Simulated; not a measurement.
# NF3 (nitrogen trifluoride): a chain of runs

We compute a series of 33 runs (MP2/cc-pVTZ, UMP2/cc-pVTZ, HF/aug-cc-pVDZ, UHF/aug-cc-pVDZ, CCSD(T)/def2-SV(P), CCSD(T)/def2-SVP, CCSD(T)/def2-TZVP, CCSD(T)/def2-TZVPP) of F3N and its partners. The setting varied is the lower state search, integral approximation. 

The results are computed with an electronic-structure code.

**1. The system as given**

NF3: 4 atoms, total charge 0, spin state singlet. SMILES: `FN(F)F`. The shape is that of a PBE0-D4/def2-TZVP optimisation.

Bond lengths: F1–N2 1.360 Å, N2–F3 1.360 Å, N2–F4 1.360 Å. Angles: F1–N2–F3 102.1°, F1–N2–F4 102.1°, F3–N2–F4 102.1°.

**2. A single-point energy at MP2/cc-pVTZ (run 1)**

Contents of job.yaml:

```yaml
basis:
  gaussian:
    orbitals: cc-pVTZ
crystal:
  periodic: [false, false, false]
  atoms:
    - {symbol: F, position_ang: [0.614010, 0.000340, 1.066930]}
    - {symbol: "N", position_ang: [0.353420, -0.074150, -0.266250]}
    - {symbol: F, position_ang: [-0.636280, -1.006490, -0.312240]}
    - {symbol: F, position_ang: [-0.331150, 1.080310, -0.488440]}
correlation:
  method: mp2
scf:
  lower_state_search: "off"
output: {orbitals: {seedname: orbitals}}
```

On the command line:

```console
$ dft run job.yaml --threads 1 --pin off --max-ram 3480MiB --events-out events.jsonl --progress --plain --runs-dir runs
```

What it wrote:

```text
Warning: RAYON_NUM_THREADS=1 ignored (pool sized by the plan → 1); use --threads N
Functional definition: HF
  name "HF"
  exchange = exact_x
  correlation = 0
these checks for a lower state are left out or cut short: stability, starts, cluster_reference, orbital_swaps, neighbouring_geometries, increment
763 factors; integrals over basis functions are off by at most 8.8e-4 eV
mean field evaluation 1: about -9591.9579 eV, gradient 5.1e1 eV
mean field evaluation 2: about -9592.0869 eV, gradient 5.1e1 eV
mean field evaluation 4: about -9596.7481 eV, gradient 4.2e0 eV
mean field evaluation 8: about -9596.8639 eV, gradient 5.6e-1 eV
mean field -9596.86605079 eV, -352.6783223772 hartree, gradient 2.9e-6 eV, S^2 0.000000; 0 other end points of the search recorded, 0 dependent functions left out
4 core orbitals not correlated: weight in the atoms' cores, before any rotation towards them, 1.000 or more for the frozen orbitals, at most 0.000 for the correlated occupied ones
reference -9596.86605079 eV, -352.6783223772 hartree; 13, 13 occupied and 103, 103 virtual orbitals, 763 factors
second order -26.25105325 eV of doubles, -0.00000000 eV of singles
Total energy: -9623.11710405 eV, -353.6430307907 hartree
Checks for a lower state left out: stability, starts, cluster_reference, orbital_swaps, neighbouring_geometries, increment
```

Wall time 0.97 s (1 thread of Arm Neoverse V1, shared host); peak memory 0.15 GiB.

**3. The doublet cation: a single-point energy at UMP2/cc-pVTZ (run 2)**

Contents of input.yaml:

```yaml
crystal:
  periodic: [false, false, false]
  atoms:
    - {symbol: F, position_ang: [0.614010, 0.000340, 1.066930]}
    - {symbol: N, position_ang: [0.353420, -0.074150, -0.266250]}
    - {symbol: F, position_ang: [-0.636280, -1.006490, -0.312240]}
    - {symbol: F, position_ang: [-0.331150, 1.080310, -0.488440]}
basis:
  gaussian:
    orbitals: cc-pVTZ
correlation:
  method: mp2
scf:
  lower_state_search: off
magnetization:
  spin_polarized: true
  initial_magnetization: 1
total_charge: 1
```

On the command line:

```console
$ dft run input.yaml --threads 1 --pin off --max-ram 3480MiB --events-out events.jsonl --progress --plain --runs-dir runs
```

What it wrote, cut to the lines that bear on the results:

```text
Warning: RAYON_NUM_THREADS=1 ignored (pool sized by the plan → 1); use --threads N
[... 2 set-up lines as earlier in the session ...]
[...]
763 factors; integrals over basis functions are off by at most 8.8e-4 eV
[...]
mean field -9583.82504112 eV, -352.1990741112 hartree, gradient 1.7e-6 eV, S^2 0.782304; 0 other end points of the search recorded, 0 dependent functions left out
4 core orbitals not correlated: weight in the atoms' cores, before any rotation towards them, 1.000 or more for the frozen orbitals, at most 0.000 for the correlated occupied ones
reference -9583.82504112 eV, -352.1990741112 hartree; 13, 12 occupied and 103, 104 virtual orbitals, 763 factors
second order -25.63976680 eV of doubles, -0.00000000 eV of singles
Total energy: -9609.46480791 eV, -353.1413181617 hartree
Checks for a lower state left out: stability, starts, cluster_reference, orbital_swaps, neighbouring_geometries, increment
```

It took 1.7 s on 1 thread of Arm Neoverse V1, shared host; peak memory 0.18 GiB.

Runs 3 to 21 aren't shown in full; the table further down has their settings and results.

**4. The F atom: a single-point energy at UHF/aug-cc-pVDZ (density fitting with cc-pVQZ-jkfit) (run 22)**

Contents of input.yaml:

```yaml
basis:
  gaussian:
    orbitals: aug-cc-pVDZ
    fitting: {mean_field: cc-pVQZ-jkfit.json}
crystal:
  periodic: [false, false, false]
  atoms:
    - {symbol: F, position_ang: [0.000000, 0.000000, 0.000000]}
magnetization:
  spin_polarized: true
  initial_magnetization: 1
hamiltonian:
  xc: hf
```

On the command line:

```console
$ dft run input.yaml --threads 1 --pin off --max-ram 3480MiB --events-out events.jsonl --progress --plain --runs-dir runs
```

What it wrote:

```text
Warning: RAYON_NUM_THREADS=1 ignored (pool sized by the plan → 1); use --threads N
[... 4 set-up lines as earlier in the session ...]
106 factors; integrals over basis functions are off by at most 8.6e-1 eV
mean field evaluation 1: about -2704.1157 eV, gradient 7.3e0 eV
mean field evaluation 2: about -2704.2776 eV, gradient 2.4e0 eV
mean field evaluation 4: about -2704.2970 eV, gradient 2.0e-1 eV
mean field evaluation 8: about -2704.1024 eV, gradient 4.1e0 eV
mean field evaluation 16: about -2704.2974 eV, gradient 4.5e-2 eV
mean field -2704.29741678 eV, -99.3810970281 hartree, gradient 1.8e-5 eV, S^2 0.753641; 0 other end points of the search recorded, 0 dependent functions left out
reference -2704.29741678 eV, -99.3810970281 hartree; 5, 4 occupied and 18, 19 virtual orbitals, 106 factors
Total energy: -2704.29741678 eV, -99.3810970281 hartree
```

It took 0.06 s on 1 thread of Arm Neoverse V1, shared host.

Runs 23 to 32 aren't shown in full; the table further down has their settings and results.

**5. Energy and gradient at CCSD(T)/def2-TZVPP (run 33)**

Contents of job.yaml:

```yaml
crystal:
  periodic: [false, false, false]
  atoms:
    - {symbol: F, position_ang: [0.614010, 0.000340, 1.066930]}
    - {symbol: "N", position_ang: [0.353420, -0.074150, -0.266250]}
    - {symbol: F, position_ang: [-0.636280, -1.006490, -0.312240]}
    - {symbol: F, position_ang: [-0.331150, 1.080310, -0.488440]}
basis:
  gaussian:
    orbitals: def2-TZVPP
correlation:
  method: ccsd_t
  frozen_orbitals: {F: 1, "N": 1}
scf:
  omitted_lower_state_checks: [cluster_reference, increment]
output: {forces: true, orbitals: {seedname: orbitals}}
```

On the command line:

```console
$ dft run job.yaml --threads 1 --pin off --max-ram 3480MiB --events-out events.jsonl --progress --plain --runs-dir runs
```

What it wrote, cut to the lines that bear on the results:

```text
Warning: RAYON_NUM_THREADS=1 ignored (pool sized by the plan → 1); use --threads N
[... 2 set-up lines as earlier in the session ...]
[...]
833 factors; integrals over basis functions are off by at most 9.5e-4 eV
[...]
mean field -9597.42388393 eV, -352.6988223669 hartree, gradient 2.1e-6 eV, S^2 0.000000; 0 other end points of the search recorded, 0 dependent functions left out
4 core orbitals not correlated: weight in the atoms' cores, before any rotation towards them, 1.000 or more for the frozen orbitals, at most 0.000 for the correlated occupied ones
reference -9597.42388393 eV, -352.6988223669 hartree; 13, 13 occupied and 107, 107 virtual orbitals, 833 factors
second order -26.08210989 eV of doubles, -0.00000000 eV of singles
cycle   1  -25.42257326 eV  change    6.6e-1 eV  update   1.1e-1
[...]
cycle  11  -26.18719135 eV  change   -1.4e-5 eV  update   8.1e-6
perturbative correction -0.94243368 eV, -0.0346337990 hartree
[...]
Total energy: -9624.55350897 eV, -353.6958176979 hartree
Atom 0 at     0.614010     0.000340     1.066930 Å, force     0.090698     0.023549     0.438526 eV/Å
Atom 1 at     0.353420    -0.074150    -0.266250 Å, force     0.455076    -0.095991    -0.343040 eV/Å
Atom 2 at    -0.636280    -1.006490    -0.312240 Å, force    -0.323151    -0.309665    -0.018356 eV/Å
Atom 3 at    -0.331150     1.080310    -0.488440 Å, force    -0.222623     0.382107    -0.077130 eV/Å
Dipole moment:     0.024099    -0.005030    -0.018149 e Å
Checks for a lower state left out: cluster_reference, increment
```

It took 2.8 min on 1 thread of Arm Neoverse V1, shared host; peak memory 1 GiB.

**6. Overview of the runs**

```csv
run,level,lower state search,frozen core orbitals,partner,energy (Eh),wall time
1,MP2/cc-pVTZ,off,4,base,-353.643031,0.97 s
2,UMP2/cc-pVTZ,off,4,cation,-353.141318,1.7 s
3,MP2/cc-pVTZ,light,4,base,-353.643031,1.3 s
4,UMP2/cc-pVTZ,light,4,cation,-353.141318,3.3 s
5,MP2/cc-pVTZ,standard,4,base,-353.643031,1.4 s
6,UMP2/cc-pVTZ,standard,4,cation,-353.141318,3.3 s
7,MP2/cc-pVTZ,full,4,base,-353.643031,1.4 s
8,UMP2/cc-pVTZ,full,4,cation,-353.141318,7.2 s
9,HF/aug-cc-pVDZ (Coulomb fitting set),default,–,base,–,0.22 s
10,UHF/aug-cc-pVDZ (Coulomb fitting set),default,–,atoms,–,0.06 s
11,UHF/aug-cc-pVDZ (Coulomb fitting set),default,–,atoms,–,0.06 s
12,HF/aug-cc-pVDZ (Coulomb fitting set),default,–,base,–,0.25 s
13,UHF/aug-cc-pVDZ (Coulomb fitting set),default,–,atoms,–,0.08 s
14,UHF/aug-cc-pVDZ (Coulomb fitting set),default,–,atoms,–,0.06 s
15,HF/aug-cc-pVDZ (density fitting with cc-pVTZ-jkfit),default,–,base,-352.590205,0.26 s
16,UHF/aug-cc-pVDZ (density fitting with cc-pVTZ-jkfit),default,–,atoms,-99.381097,0.06 s
17,UHF/aug-cc-pVDZ (density fitting with cc-pVTZ-jkfit),default,–,atoms,-54.393178,0.06 s
18,HF/aug-cc-pVDZ (density fitting with def2-universal-jkfit),default,–,base,-352.590154,0.28 s
19,UHF/aug-cc-pVDZ (density fitting with def2-universal-jkfit),default,–,atoms,-99.381082,0.08 s
20,UHF/aug-cc-pVDZ (density fitting with def2-universal-jkfit),default,–,atoms,-54.393174,0.06 s
21,HF/aug-cc-pVDZ (density fitting with cc-pVQZ-jkfit),default,–,base,-352.590343,0.34 s
22,UHF/aug-cc-pVDZ (density fitting with cc-pVQZ-jkfit),default,–,atoms,-99.381097,0.06 s
23,UHF/aug-cc-pVDZ (density fitting with cc-pVQZ-jkfit),default,–,atoms,-54.393178,0.06 s
24,HF/aug-cc-pVDZ (density fitting with cc-pV5Z-jkfit),default,–,base,-352.590376,0.46 s
25,UHF/aug-cc-pVDZ (density fitting with cc-pV5Z-jkfit),default,–,atoms,-99.381097,0.06 s
26,UHF/aug-cc-pVDZ (density fitting with cc-pV5Z-jkfit),default,–,atoms,-54.393178,0.06 s
27,HF/aug-cc-pVDZ,default,–,base,-352.590384,2.7 s
28,UHF/aug-cc-pVDZ,default,–,atoms,-99.381092,0.08 s
29,UHF/aug-cc-pVDZ,default,–,atoms,-54.393183,0.08 s
30,CCSD(T)/def2-SV(P),default,4,base,-353.001863,7.2 s
31,CCSD(T)/def2-SVP,default,4,base,-353.001863,7.5 s
32,CCSD(T)/def2-TZVP,default,4,base,-353.695818,2.9 min
33,CCSD(T)/def2-TZVPP,default,4,base,-353.695818,2.8 min
```

Convergence of the total energy of singlet NF3 with the lower state search, against the last point:

```csv
lower state search,from the last (mEh),wall time
off,+0.000,0.97 s
light,+0.000,1.3 s
standard,+0.000,1.4 s
full,+0.000,1.4 s
```

Convergence of the HOMO energy (Hartree–Fock orbitals) of singlet NF3 with the lower state search, against the last point:

```csv
lower state search,from the last (eV),wall time
off,+0.0000,0.97 s
light,+0.0000,1.3 s
standard,+0.0000,1.4 s
full,+0.0000,1.4 s
```

**7. Summary of results**

| quantity | value |
| --- | --- |
| run 33, CCSD(T)/def2-TZVPP: total energy | -353.69582 Eh |
| run 33, CCSD(T)/def2-TZVPP: dipole moment (correlated density) | 0.15 D |
| run 33, CCSD(T)/def2-TZVPP: HOMO energy (Hartree–Fock orbitals) | -15.14 eV |
| run 33, CCSD(T)/def2-TZVPP: LUMO energy (Hartree–Fock orbitals) | 6.29 eV |
| run 33, CCSD(T)/def2-TZVPP: HOMO–LUMO gap (Hartree–Fock orbitals) | 21.43 eV |
| run 33, CCSD(T)/def2-TZVPP: correlation energy (4 core orbitals frozen) | -997.0 mEh |
| run 33, CCSD(T)/def2-TZVPP: (T) correction | -34.63 mEh |
| run 33, CCSD(T)/def2-TZVPP: T1 diagnostic | 0.015 |
| run 33, CCSD(T)/def2-TZVPP: largest force on an atom | 0.578 eV/Å |
| electronic atomisation energy, HF/aug-cc-pVDZ (run 15, integral approximation cc-pVTZ-jkfit) | 1.462 eV |
| electronic atomisation energy, HF/aug-cc-pVDZ (run 18, integral approximation def2-universal-jkfit) | 1.462 eV |
| electronic atomisation energy, HF/aug-cc-pVDZ (run 21, integral approximation cc-pVQZ-jkfit) | 1.466 eV |
| electronic atomisation energy, HF/aug-cc-pVDZ (run 24, integral approximation cc-pV5Z-jkfit) | 1.467 eV |
| electronic atomisation energy, HF/aug-cc-pVDZ (run 27, integral approximation none) | 1.467 eV |
| vertical ionisation energy (to the doublet cation), MP2/cc-pVTZ | 13.652 eV |

What this shows: At HF/aug-cc-pVDZ: taking the molecule apart into free atoms costs 1.46 eV (141 kJ/mol), before zero-point energy and without spin-orbit coupling. Hartree–Fock lacks the correlation of the bonding pairs, which as a rule makes this value much too low; in minimal bases other errors can mask that. At HF/aug-cc-pVDZ: taking the molecule apart into free atoms costs 1.47 eV (34 kcal/mol), before zero-point energy and without spin-orbit coupling. At HF/aug-cc-pVDZ: taking the molecule apart into free atoms costs 1.47 eV (142 kJ/mol), before zero-point energy and without spin-orbit coupling. At MP2/cc-pVTZ: removing an electron at fixed nuclei costs 13.65 eV (1317 kJ/mol). Over runs 30, 31, 32, 33 the dipole moment (its size) runs from 0.15 D (CCSD(T)/def2-SV(P)) to 0.15 D (CCSD(T)/def2-TZVP). All runs together took 6.4 min, the longest 2.9 min. 6 of the 33 runs ended normally but are set aside, since settings or state are in doubt.
